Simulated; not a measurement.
# ZnO2: the cost of one run

Program: an electronic-structure code. Level of theory: DFT PBE+D3(BJ), scalar-relativistic, plane waves, PAW. These are calculated values, not measurements.

22 further runs of the same task are left out: 22 set aside as unsound or not needed. Runs told in other sessions of the task aren't counted.

### Step 1. Starting point

Symmetry: Cm, No. 8, monoclinic system. Conventional cell: a = 5.667 Å, b = 3.272 Å, c = 17.000 Å, α = 90.00°, β = 90.00°, γ = 90.00°. Around Zn (site symmetry m) lie 5 O at 1.69 to 1.89 Å. O (site symmetry m) is surrounded by 1 O at 1.29 Å and 3 Zn at 1.89 Å. O (site symmetry m) has 1 O at 1.29 Å and 2 Zn at 1.69 Å in its first shell of neighbours.

Structure file:

```
CELL_PARAMETERS angstrom
3.27185 0.00000 0.00000
-1.63593 2.83351 0.00000
0.00000 0.00000 17.00000
ATOMIC_POSITIONS crystal
Zn 0.33333 0.66667 0.23529
O 0.66667 0.33333 0.23529
O 0.88889 0.11111 0.25176
```

This is the geometry of the first run shown, built on a cell relaxed beforehand with the same method.

### Step 2. What is varied

Atoms count from 1 in the order of the input.

O is moved along a line over the surface and along the normal, above a rigid substrate.

- position of O3 along the long diagonal of the hexagonal surface cell, from above Zn1: 9 values from 0.00 to 5.04 Å, periodic
- height of O3 above the plane of Zn1: 8 values from −0.30 to 3.63 Å

Nothing else is relaxed. Points are written as (first, second).

### Step 3. Grid point (3.15 Å, 0.28 Å)

The cell repeats along c, and a dipole correction in the vacuum removes the field between the copies.

File input.yaml:

```yaml
crystal:
  lattice:
    - [3.2718507662, 0.0, 0.0]
    - [-1.6359253831, 2.8335058809, 0.0]
    - [0.0, 0.0, 17.0]
  atoms:
    - { symbol: Zn, position: [0.3333333333, 0.6666666667, 0.2352941176] }
    - { symbol: O, position: [0.6666666667, 0.3333333333, 0.2352941176] }
    - { symbol: O, position: [0.8888888889, 0.1111111111, 0.2517647059], spin: 2.0 }
basis:
  ecutwfc: 420
kpoints:
  mp_grid: { grid: [9, 9, 1] }
hamiltonian:
  xc: pbe
  pseudopotentials: { kind: paw, paw: { folder: soft_1 } }
  dispersion: d3bj
scf:
  occupations: { method: gaussian, width: 0.05 }
output:
  forces: true
  eigenvalues: true
  populations: true
magnetization:
  spin_polarized: true
efield:
  axis: 3
  dipole_correction: true
  ramp_width: 0.04
```

Command:

```bash
$ dft run input.yaml --threads 1 --pin off --max-ram 3072MiB --backend cpu --events-out ev --progress --plain --runs-dir out
```

What time and memory should one allow on 1 thread of Arm Neoverse V2, shared host?

About 24 s, with a peak of 0.41 GiB.
